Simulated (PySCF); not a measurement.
**C5H7BCl2: runs on many settings**

Aim: see how C5H7BCl2 (`ClB(Cl)[C@@H]1C[C@H]2C[C@H]21`) answers to the choice of functional, basis, grid and SCF options, and what happens with inputs that are wrong on purpose.

Programs: PySCF 2.14.0, with density-fitted response routines of our own. Each step states its level of theory. These are calculated values for one molecule in the gas phase, unless marked as measured. Atoms count from 0, in the outputs and in this text.

## (1) The starting structure

15 atoms, charge 0, multiplicity 1; geometry from: GFN2-xTB.

Bonds of the start (Å): Cl0–B1 1.72, B1–Cl2 1.72, B1–C3 1.58, C3–C4 1.57, C4–C5 1.52, C5–C6 1.50, C6–C7 1.50, C7–C3 1.54, C7–C5 1.51, C3–H8 1.09, C4–H9 1.09, C4–H10 1.09, C5–H11 1.08, C6–H12 1.08, C6–H13 1.08, C7–H14 1.08.

## (2) Nuclear shieldings: PBE0/pcSseg-1

Job settings and geometry (Å):

```
{"job": {"kind": "nmr", "xc": "PBE0", "basis": "pcSseg-1"}, "charge": 0, "multiplicity": 1}
Cl     2.274040    -1.987768     0.097039
B      2.126036    -0.310762    -0.246420
Cl     3.563830     0.606246    -0.475149
C      0.703463     0.376164    -0.304123
C      0.012193     0.483219     1.099197
C     -1.128961    -0.383797     0.596254
C     -1.751963     0.256941    -0.603053
C     -0.472923    -0.503702    -0.753504
H      0.733053     1.336252    -0.826311
H      0.587325     0.016140     1.895317
H     -0.259926     1.494127     1.399097
H     -1.629757    -1.131286     1.187472
H     -2.640276    -0.215585    -0.994500
H     -1.748888     1.333143    -0.696507
H     -0.371660    -1.361342    -1.396720
```

Method: GIAO PBE0/pcSseg-1 NMR shielding, non-relativistic, gas phase.

Command:

```sh
OMP_NUM_THREADS=1 python probes_run.py task.json out
```

The driver reads the jobs from task.json and runs them one after another.

Standard output:

```text
coarse grid: 14104 points
cycle   1  E = -1139.3004215084  dE =  1.334e+00  |g| = 3.729e-01  |ddm| = 3.581e+00
cycle   2  E = -1139.2889716479  dE =  1.145e-02  |g| = 4.519e-01  |ddm| = 7.695e-01
cycle   3  E = -1139.3397877655  dE = -5.082e-02  |g| = 4.672e-02  |ddm| = 4.487e-01
cycle   4  E = -1139.3402424111  dE = -4.546e-04  |g| = 1.778e-02  |ddm| = 6.958e-02
cycle   5  E = -1139.3403082810  dE = -6.587e-05  |g| = 5.478e-03  |ddm| = 2.045e-02
cycle   6  E = -1139.3403150565  dE = -6.776e-06  |g| = 1.667e-03  |ddm| = 6.405e-03
final grid: 128344 points
cycle   7  E = -1139.3854502592  dE = -4.506e-05  |g| = 9.406e-03  |ddm| = 3.420e-02
cycle   8  E = -1139.3854351234  dE =  1.514e-05  |g| = 1.214e-02  |ddm| = 2.118e-02
cycle   9  E = -1139.3854724536  dE = -3.733e-05  |g| = 8.927e-04  |ddm| = 1.221e-02
cycle  10  E = -1139.3854725765  dE = -1.229e-07  |g| = 2.913e-04  |ddm| = 1.019e-03
cycle  11  E = -1139.3854725964  dE = -1.989e-08  |g| = 5.953e-05  |ddm| = 2.933e-04
cycle  12  E = -1139.3854725973  dE = -8.145e-10  |g| = 1.629e-05  |ddm| = 8.177e-05
converged SCF energy = -1139.3854725973

GIAO shielding tensors (ppm)
atom      isotropic    diamagn.    paramagn.     s11        s22        s33       span
  0 Cl     703.004    1147.664    -444.660    418.219    749.428    941.364    523.144
  1 B       36.332     189.769    -153.437    -12.689     35.573     86.111     98.800
  2 Cl     668.595    1146.388    -477.793    391.113    733.856    880.817    489.704
  3 C      148.769     251.009    -102.240    130.125    150.712    165.472     35.347
  4 C      157.170     247.037     -89.867    145.043    157.309    169.158     24.116
  5 C      172.520     251.104     -78.584    142.351    156.300    218.907     76.556
  6 C      169.461     252.860     -83.400    147.329    151.500    209.553     62.224
  7 C      168.481     248.471     -79.990    135.290    157.340    212.814     77.524
  8 H       29.816      31.202      -1.385     24.280     29.616     35.554     11.274
  9 H       29.723      30.313      -0.591     25.797     29.334     34.038      8.241
 10 H       30.035      29.484       0.551     25.847     27.023     37.235     11.387
 11 H       30.135      31.525      -1.391     24.040     26.597     39.766     15.726
 12 H       30.845      30.553       0.292     24.883     26.956     40.696     15.812
 13 H       31.380      31.100       0.280     25.091     29.723     39.325     14.234
 14 H       30.106      31.698      -1.591     23.234     28.875     38.210     14.976
```

Run time: 32 s. Hardware: 1 thread of Arm Neoverse V1, shared host; peak memory 0.81 GiB.

Shifts follow as δ = σ(reference) − σ, with reference shieldings (ppm) from runs at the same level and on the same kind of geometry: 1H TMS 31.72, 13C TMS 186.9, 11B BF3·OEt2 100.1, 35Cl HCl 950. The references are single molecules in the gas phase. Atoms listed in one row are averaged.

| atoms | environment | σ (ppm) | δ (ppm) | δ scaled to CDCl3 |
| --- | --- | --- | --- | --- |
| C3 | sp3 CH bonded to B | 148.8 | 38.2 | 35.3 |
| C4 | sp3 CH2 in a ring | 157.2 | 29.8 | 27.1 |
| C7 | three-membered-ring carbon | 168.5 | 18.4 | 16.1 |
| C6 | three-membered-ring carbon | 169.5 | 17.5 | 15.1 |
| C5 | three-membered-ring carbon | 172.5 | 14.4 | 12.1 |
| H9 | hydrogen on an sp3 CH2 in a ring | 29.72 | 1.99 | 1.99 |
| H8 | hydrogen on an sp3 CH bonded to B | 29.82 | 1.90 | 1.90 |
| H10 | hydrogen on an sp3 CH2 in a ring | 30.03 | 1.68 | 1.69 |
| H14 | hydrogen on a three-membered-ring carbon | 30.11 | 1.61 | 1.62 |
| H11 | hydrogen on a three-membered-ring carbon | 30.13 | 1.58 | 1.60 |
| H12 | hydrogen on a three-membered-ring carbon | 30.84 | 0.87 | 0.93 |
| H13 | hydrogen on a three-membered-ring carbon | 31.38 | 0.34 | 0.42 |
| Cl0, Cl2 | chlorine bonded to B | 686 | 264 | – |
| B1 | boron bonded to C, 2 Cl | 36.3 | 63.7 | – |

The scaled column applies a straight-line fit of computed shieldings to shifts measured in CDCl3, with any fitted terms for Cl, Br or S neighbours (root-mean-square error 0.16 ppm for H, 1.9 ppm for C).

The run also stored atomic charges by several schemes (e):

| atoms | Mulliken | IAO | Hirshfeld | ESP fit |
| --- | --- | --- | --- | --- |
| Cl0, Cl2 | -0.17 | -0.04 | -0.05 | -0.11 |
| B1 | 0.49 | 0.14 | 0.17 | 0.17 |
| C3 | -0.38 | -0.27 | -0.11 | 0.07 |
| C4 | -0.10 | -0.24 | -0.06 | -0.41 |
| C5 | -0.21 | -0.14 | -0.04 | 0.02 |
| C6 | -0.13 | -0.29 | -0.09 | -0.46 |
| C7 | -0.18 | -0.13 | -0.05 | -0.12 |

Mayer bond orders: Cl0–B1 1.18, B1–Cl2 1.18, B1–C3 0.97, C3–C4 0.98, C4–C5 1.02, C5–C6 0.97, C6–C7 0.97, C7–C3 0.99, C7–C5 0.90.

Ring of atoms C3, C4, C5, C7: NICS(0) -6.9, NICS(1) -2.7, NICS(1)zz 0.7 ppm (means of both faces; NICS(1) differs between them: 0.2 and -5.7). The ring holds saturated atoms, so no π current runs round it: these values come from its σ bonds, any local π bonds and neighbouring rings, and say nothing of aromaticity.

Ring of atoms C5, C6, C7: NICS(0) -43.0, NICS(1) -7.7, NICS(1)zz -22.2 ppm (means of both faces; NICS(1) differs between them: -5.7 and -9.6). The ring holds saturated atoms, so no π current runs round it: these values come from its σ bonds, any local π bonds and neighbouring rings, and say nothing of aromaticity.

The two faces differ (NICS(1)zz -18.7 and -25.6 ppm, in the same order).

In rings of three or four atoms NICS is ruled by the nearby σ bonds, so it says little on aromaticity.

The fields below are evaluated on a grid from the run's orbitals.

Frontier orbitals at PBE0/pcSseg-1, with the share of their density that lies nearest to each atom:

| orbital | energy (eV) | lies on |
| --- | --- | --- |
| HOMO | -7.75 | C5, C7 about 27 % each; C3, C4, C6 about 6 % each |
| LUMO | -1.22 | B1 56 %; Cl0, Cl2 about 13 % each |

ELF in a plane through or near 4 of the atoms.

Ten even steps from '0' (0.00) to '9' (1.00):
```
0000000000000000000000000000
0000000000000000000000000000
0000000000000000000000000000
0000000000000475100000000000
0000000000002999600000000000
0000011000004999700000000000
0000234200003899300000000000
0003577410026653011100000000
0025787642458942255310000000
0026887853874621587521000000
0026876629695754634898200000
0014543411465721647999600000
0001100254311522426999600000
0000000244100899601687100000
0000001333101999700010000000
0000001222100699500000000000
0000000000000154000000000000
0000000000000000000000000000
0000000000000000000000000000
0000000000000000000000000000
```
The map spans 12.2 Å across and 9.3 Å up, centred on the molecule. Atoms in the plane (x, y in Å): B1 (-2.1, -0.4), C7 (0.5, -0.9), H10 (0.3, 2.0), H14 (0.4, -1.9).

On the surface of density 0.002 e/bohr³ the electrostatic potential runs from -0.45 V near Cl0 to 1.10 V near B1.

## (3) Ultraviolet spectrum: PBE0/def2-SVPD

Settings changed since step 2:

```diff
@@ -1,2 +1,2 @@
-{"job": {"kind": "nmr", "xc": "PBE0", "basis": "pcSseg-1"}, "charge": 0, "multiplicity": 1}
+{"job": {"kind": "uv", "xc": "PBE0", "basis": "def2-SVPD", "nstates": 6, "ntriplets": 2}, "charge": 0, "multiplicity": 1}
 Cl     2.274040    -1.987768     0.097039
```

With the program's defaults for keys left out, this is: TDDFT PBE0/def2-SVPD, vertical, gas phase, core orbitals frozen in the response.

Standard output:

```text
coarse grid: 14104 points
cycle   1  E = -1138.8760198482  dE =  1.258e+00  |g| = 3.528e-01  |ddm| = 6.531e+00
cycle   2  E = -1138.8660338074  dE =  9.986e-03  |g| = 4.228e-01  |ddm| = 1.308e+00
cycle   3  E = -1138.9120403099  dE = -4.601e-02  |g| = 4.818e-02  |ddm| = 7.192e-01
cycle   4  E = -1138.9125620414  dE = -5.217e-04  |g| = 1.691e-02  |ddm| = 1.676e-01
cycle   5  E = -1138.9126282478  dE = -6.621e-05  |g| = 5.956e-03  |ddm| = 4.066e-02
cycle   6  E = -1138.9126368872  dE = -8.639e-06  |g| = 1.173e-03  |ddm| = 1.314e-02
final grid: 128344 points
cycle   7  E = -1139.0371673574  dE = -3.982e-05  |g| = 8.573e-03  |ddm| = 1.774e-01
cycle   8  E = -1139.0371532029  dE =  1.415e-05  |g| = 1.139e-02  |ddm| = 3.275e-02
cycle   9  E = -1139.0371871235  dE = -3.392e-05  |g| = 7.330e-04  |ddm| = 1.885e-02
cycle  10  E = -1139.0371872419  dE = -1.183e-07  |g| = 2.388e-04  |ddm| = 2.480e-03
cycle  11  E = -1139.0371872554  dE = -1.357e-08  |g| = 6.190e-05  |ddm| = 6.767e-04
cycle  12  E = -1139.0371872564  dE = -9.541e-10  |g| = 1.787e-05  |ddm| = 2.013e-04
converged SCF energy = -1139.0371872564

Static polarisability (au): isotropic 92.230, principal 77.466 90.720 108.505

Singlet excitations
state   eV       nm        f      main configurations
  1   5.3015    233.9   0.01365   H->L 0.90
  2   5.4992    225.5   0.00844   H-1->L 0.86, H->L 0.09
  3   6.0582    204.7   0.00012   H-2->L 0.91
  4   6.5206    190.1   0.00075   H-3->L 0.82
  5   6.8398    181.3   0.02249   H-4->L 0.89
  6   7.0870    174.9   0.00529   H->L+1 0.95

Triplet excitations (Tamm-Dancoff, eV): 5.0241 5.2356
```

Wall time 43 s (1 thread of Arm Neoverse V1, shared host); peak memory 0.9 GiB.

Frontier orbitals and where they lie:

| orbital | eV | atoms |
| --- | --- | --- |
| HOMO−3 | -9.18 | Cl0 31 %, C5 13 %, C3 9 % |
| HOMO−2 | -8.98 | Cl2 41 %, Cl0 36 %, C3 6 % |
| HOMO−1 | -8.09 | C6 26 %, C7 16 %, C3 12 % |
| HOMO | -7.74 | C5 29 %, C7 26 %, C6 10 % |
| LUMO | -1.28 | B1 44 %, Cl2 19 %, Cl0 18 % |
| LUMO+1 | 0.27 | B1 45 %, Cl2 16 %, Cl0 15 % |
| LUMO+2 | 1.07 | Cl0 17 %, H11 15 %, C5 14 % |

With each of the 6 states as a Gaussian band of 0.4 eV half-width at 1/e, the curve within the window shown has maxima at 231 nm (ε 840), 181 nm (ε 1,100) L/(mol cm). Beyond the last state computed it falls off for lack of states. The curve at chosen wavelengths:

(nm, ε (L/mol/cm)): (168, 262), (172, 572), (176, 907), (179, 1058), (183, 1031), (187, 791), (191, 493), (195, 261), (198, 154), (202, 94), (206, 108), (210, 186), (214, 319), (217, 444), (221, 616), (225, 759), (229, 836), (233, 834), (236, 783), (240, 669), (244, 529), (248, 389), (252, 269), (255, 196), (259, 122), (263, 73)

Leading natural transition orbitals of singlet state 5: the hole lies on C3, C7 about 17 % each; C4, C5 about 9 % each; H8 9 %; the particle on B1 56 %; Cl0, Cl2 about 14 % each.

Leading natural transition orbitals of singlet state 1: the hole lies on C5 25 %; C7 19 %; C3 9 %; the particle on B1 55 %; Cl0, Cl2 about 14 % each.

Ground-state properties from the same run:

| property | computed |
| --- | --- |
| dipole moment (D) | 1.52 |
| polarisability (Å³) | 13.67 |
| HOMO–LUMO gap (eV) | 6.46 |
| −ε(HOMO) (eV) | 7.74 |

[end of part 1 of 2]
